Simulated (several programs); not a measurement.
What each method gives for CrSSe (Janus 2H monolayer)

A free-standing Janus 2H monolayer of CrSSe, relaxed with r2SCAN in the unnamed code, was computed with several methods. In-plane lattice: a = 3.125 Å, b = 3.125 Å, γ = 120.0°; thickness between the outer nuclei 3.01 Å. Around Cr lie 3 S at 2.29 Å and 3 Se at 2.41 Å; around S lie 3 Cr at 2.29 Å; around Se lie 3 Cr at 2.41 Å. The calculation is spin-unpolarised, and the structure need not be a phase that has been made.

```
CELL_PARAMETERS angstrom
3.12455 0.00000 0.00000
-1.56227 2.70594 0.00000
0.00000 0.00000 30.25767
ATOMIC_POSITIONS crystal
Cr 0.33333 0.66667 0.29941
S 0.66667 0.33333 0.34617
Se 0.66667 0.33333 0.24676
```
Two periodic directions, a and b.

Gaps and times are for a single point on this cell. Times are rough, from shared hosts (Arm Neoverse V1; Arm Neoverse V2), and each method has its own mesh and cell size. A dagger marks a closed or tiny gap in a crystal that DFT finds insulating: a failure of the method or a wrong SCF state. PM6 (MOPAC), PM7 (MOPAC), GFN1-xTB (tblite), GFN2-xTB (tblite) treat a cluster of cells at its zone centre, which samples few k points: where these miss a band edge, the gap comes out too large for that reason alone. Gaps from k meshes are read at a limited set of points (mesh, symmetry points, PBE's band edges), so each method's own least gap may be somewhat smaller. xTB and the PM methods were fitted mostly to molecules, and can miss a solid's gap by electronvolts. Minimal bases can be far off for gaps. Times of the plane-wave rungs are withheld (a dash), since they come from other jobs, hosts and meshes; the meshes of hybrids and Hartree-Fock don't converge their gaps to the digits shown. The open d shell was run without spin, which may not be the ground state of these methods, hybrids least of all. GLLB-SC's gap includes the derivative discontinuity. d marks a direct gap, i an indirect one (no mark: not told apart).

| method | kind | gap (eV) | atoms computed | processor time |
| --- | --- | --- | --- | --- |
| GFN1-xTB (tblite) | tight binding | 0.28† | cluster | – |
| PM7 (MOPAC) | semi-empirical | 5.35 | cluster | – |
| light PBE (260 eV, its own mesh) | light plane-wave | 0.72 i | 3 | 4.4 s |
| GFN2-xTB (tblite) | tight binding | 0.00† | cluster | – |
| PBE/single zeta (GPAW) | small basis | 0.38 i | 3 | – |
| LDA | semilocal | 0.78 i | 3 | – |
| PBE | semilocal | 0.78 i | 3 | – |
| PM6 (MOPAC) | semi-empirical | 4.71 | cluster | – |
| r2SCAN | semilocal | 0.82 i | 3 | – |
| GLLB-SC (GPAW) | model potential | 1.06 | 3 | – |
| PBE+SOC | semilocal | 0.77 i | 3 | – |
| LC-ωPBE | hybrid | 4.97 d | 3 | – |
| PBE0 | hybrid | 1.89 d | 3 | – |
| HSE06 | hybrid | 1.22 d | 3 | – |
| r2SCAN0 | hybrid | 1.85 d | 3 | – |

Only the rows marked +SOC include spin-orbit coupling.
